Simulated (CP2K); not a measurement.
**PM3 run of GeNH3Cl (SMILES [NH2][GeH][Cl])**

What is the vertical doublet–quartet gap of GeNH3Cl at PM3? 

The results are computed with CP2K 2026.2.

8 further runs of the same task are left out: 3 that didn't finish, 5 set aside as unsound or not needed. Runs told in other sessions of the task aren't counted.

### Step 1. The system as given

GeNH3Cl has 6 atoms, charge 0, and is taken as a doublet. SMILES: `[NH2][GeH][Cl]`. The coordinates come from a PBE0-D4/def2-TZVP relaxation. This is one conformer, not always the lowest.

Bond lengths: N1–Ge2 1.836 Å, Ge2–Cl3 2.169 Å, N1–H4 1.011 Å, N1–H5 1.011 Å, Ge2–H6 1.560 Å. Angles: N1–Ge2–Cl3 104.1°, N1–Ge2–H6 106.5°, Cl3–Ge2–H6 107.8°, Ge2–N1–H4 115.7°, Ge2–N1–H5 115.6°, H4–N1–H5 109.9°.

### Step 2. The energy at PM3

Contents of calc.inp:

```
&GLOBAL
    PROJECT calc
    RUN_TYPE ENERGY
    PRINT_LEVEL MEDIUM
&END GLOBAL
&FORCE_EVAL
    METHOD QUICKSTEP
    &DFT
        MULTIPLICITY 2
        LSD T
        # Quickstep
        &QS
            METHOD PM3
            EPS_DEFAULT 1.0E-10
            &SE
                &COULOMB
                    CUTOFF [angstrom] 50
                    RC_RANGE [angstrom] 0
                &END COULOMB
                &EXCHANGE
                    CUTOFF [angstrom] 50
                    RC_RANGE [angstrom] 0
                &END EXCHANGE
            &END SE
        &END QS
        &POISSON
            PERIODIC NONE
            POISSON_SOLVER ANALYTIC
        &END POISSON
        # SCF settings
        &SCF
            SCF_GUESS ATOMIC
            EPS_SCF 1.0E-06
            MAX_SCF 150
            ADDED_MOS 4
            &DIAGONALIZATION
                ALGORITHM STANDARD
            &END DIAGONALIZATION
            &MIXING
                METHOD DIRECT_P_MIXING
                ALPHA 0.4
            &END MIXING
        &END SCF
        &PRINT
            &MOMENTS
                PERIODIC F
                REFERENCE COM
                MAX_MOMENT 1
            &END MOMENTS
            &MO ON
                ENERGIES T
                OCCUPATION_NUMBERS T
                NDIGITS 6
                &EACH
                    QS_SCF 0
                &END EACH
                ADD_LAST NUMERIC
            &END MO
            &HIRSHFELD OFF
            &END HIRSHFELD
        &END PRINT
    &END DFT
    &SUBSYS
        # vacuum box
        &CELL
            ABC 18.2 19.1 18.7
            PERIODIC NONE
        &END CELL
        &COORD
            N     -0.446300     0.317900    -0.788300
            Ge     0.075400    -0.151000     0.908100
            Cl     1.243000    -1.956900     0.623300
            H     -0.984500     1.171200    -0.861400
            H     -0.888700    -0.414300    -1.327200
            H      1.043200     0.969100     1.399300
        &END COORD
        &TOPOLOGY
            &CENTER_COORDINATES
            &END CENTER_COORDINATES
        &END TOPOLOGY
    &END SUBSYS
&END FORCE_EVAL
```

Command:

```
$ OMP_NUM_THREADS=1 cp2k.psmp calc.inp > calc.out
```

The program printed:

```text
CP2K| version string:                                       CP2K version 2026.2
[...]
 GLOBAL| Method name                                                        CP2K
[...]
 GLOBAL| Run type                                                         ENERGY
[...]
                             - Atoms:                                          6
[...]
                             - Spherical basis functions:                     15
[...]
 Number of electrons:                                                         10
[...]
     1 P_Mix/Diag. 0.40E+00    0.0     0.34720889       -19.3582544543 -1.94E+01
[...]
    24 DIIS/Diag.  0.30E-06    0.0     0.00000077       -22.5495028475 -2.85E-12
  *** SCF run converged in    24 steps ***
  Core-core repulsion energy [eV]:                            703.89841092857421
  Core Hamiltonian energy [eV]:                              -934.52238094639085
  Two-electron integral energy [eV]:                         -765.95841547936550
  Electronic energy [eV]:                                   -1317.50158868607355
  Total energy [eV]:                                         -613.60317775749934
  Atomic reference energy [eV]:                               612.86071193525765
  Heat of formation [kcal/mol]:                               -17.12166996390196
[...]
 SE_DIPOLE| Moment [Debye]          2.69996531      -1.95022150      -0.04622927
 SE_DIPOLE| Derivative [a.u.]       0.00000000       0.00000000       0.00000000
 ENERGY| Total FORCE_EVAL ( QS ) energy [hartree]            -22.549502847487787
[...]
```

Run time: 0.24 s. Hardware: 1 thread of Arm Neoverse V2, shared host.

### Step 3. The quartet, same level

Contents of job.inp:

```
&GLOBAL
 PROJECT_NAME job
 RUN_TYPE ENERGY
 PRINT_LEVEL MEDIUM
&END GLOBAL
&FORCE_EVAL
 METHOD QUICKSTEP
 &DFT
  MULTIPLICITY 4
  UKS T
  &QS
   METHOD PM3
   EPS_DEFAULT 1.0E-10
   &SE
    &COULOMB
     CUTOFF [angstrom] 50
     RC_RANGE [angstrom] 0
    &END COULOMB
    &EXCHANGE
     CUTOFF [angstrom] 50
     RC_RANGE [angstrom] 0
    &END EXCHANGE
   &END SE
  &END QS
  &POISSON
   PERIODIC NONE
   POISSON_SOLVER ANALYTIC
  &END POISSON
  # SCF settings
  &SCF
   SCF_GUESS ATOMIC
   EPS_SCF 1.0E-06
   MAX_SCF 150
   ADDED_MOS 4
   &DIAGONALIZATION
    ALGORITHM STANDARD
   &END DIAGONALIZATION
   &MIXING
    METHOD DIRECT_P_MIXING
    ALPHA 0.4
   &END MIXING
  &END SCF
  &PRINT
   &MOMENTS
    PERIODIC F
    REFERENCE COM
    MAX_MOMENT 1
   &END MOMENTS
   &MO ON
    ENERGIES T
    OCCUPATION_NUMBERS T
    NDIGITS 6
    &EACH
     QS_SCF 0
    &END EACH
    ADD_LAST NUMERIC
   &END MO
   &HIRSHFELD OFF
   &END HIRSHFELD
  &END PRINT
 &END DFT
 &SUBSYS
  # box in angstrom
  &CELL
   ABC 18.2 19.1 18.7
   PERIODIC NONE
  &END CELL
  &COORD
   N     -0.446300     0.317900    -0.788300
   Ge     0.075400    -0.151000     0.908100
   Cl     1.243000    -1.956900     0.623300
   H     -0.984500     1.171200    -0.861400
   H     -0.888700    -0.414300    -1.327200
   H      1.043200     0.969100     1.399300
  &END COORD
  &TOPOLOGY
   &CENTER_COORDINATES
   &END CENTER_COORDINATES
  &END TOPOLOGY
 &END SUBSYS
&END FORCE_EVAL
```

Command:

```
$ OMP_NUM_THREADS=1 cp2k.psmp -i job.inp > job.out 2>&1
```

The program printed:

```text
CP2K| version string:                                       CP2K version 2026.2
[...]
 GLOBAL| Method name                                                        CP2K
[...]
 GLOBAL| Run type                                                         ENERGY
[...]
                             - Atoms:                                          6
[...]
                             - Spherical basis functions:                     15
[...]
 Number of electrons:                                                         11
[...]
     1 P_Mix/Diag. 0.40E+00    0.0     0.39899408       -19.3582544543 -1.94E+01
[...]
    29 DIIS/Diag.  0.36E-06    0.0     0.00000065       -22.4679929542 -4.06E-12
  *** SCF run converged in    29 steps ***
  Core-core repulsion energy [eV]:                            703.89841092857421
  Core Hamiltonian energy [eV]:                              -924.47385803559655
  Two-electron integral energy [eV]:                         -781.61946731079388
  Electronic energy [eV]:                                   -1315.28359169099349
  Total energy [eV]:                                         -611.38518076241928
  Atomic reference energy [eV]:                               612.86071193525765
  Heat of formation [kcal/mol]:                                34.02655988461526
[...]
 SE_DIPOLE| Moment [Debye]          3.54738917      -3.04500230       3.06043563
 SE_DIPOLE| Derivative [a.u.]       0.00000000       0.00000000       0.00000000
 ENERGY| Total FORCE_EVAL ( QS ) energy [hartree]            -22.467992954173571
[...]
```

Run time: 0.24 s. Hardware: 1 thread of Arm Neoverse V2, shared host.

### Step 4. Results

Level: PM3.

| quantity | value |
| --- | --- |
| doublet: total energy | -22.54950 Eh |
| doublet: dipole moment | 3.33 D |
| doublet: HOMO energy (highest over α and β) | -8.97 eV |
| doublet: LUMO energy (lowest over α and β) | -1.58 eV |
| doublet: heat of formation | -17.1 kcal/mol |
| quartet: total energy | -22.46799 Eh |
| quartet: dipole moment | 5.59 D |
| quartet: HOMO energy (highest over α and β) | -7.62 eV |
| quartet: LUMO energy (lowest over α and β) | -2.69 eV |
| quartet: heat of formation | 34.0 kcal/mol |
| vertical energy of the quartet above the doublet | 2.218 eV |

At this shape the quartet lies 2.22 eV (51 kcal/mol) above the doublet.
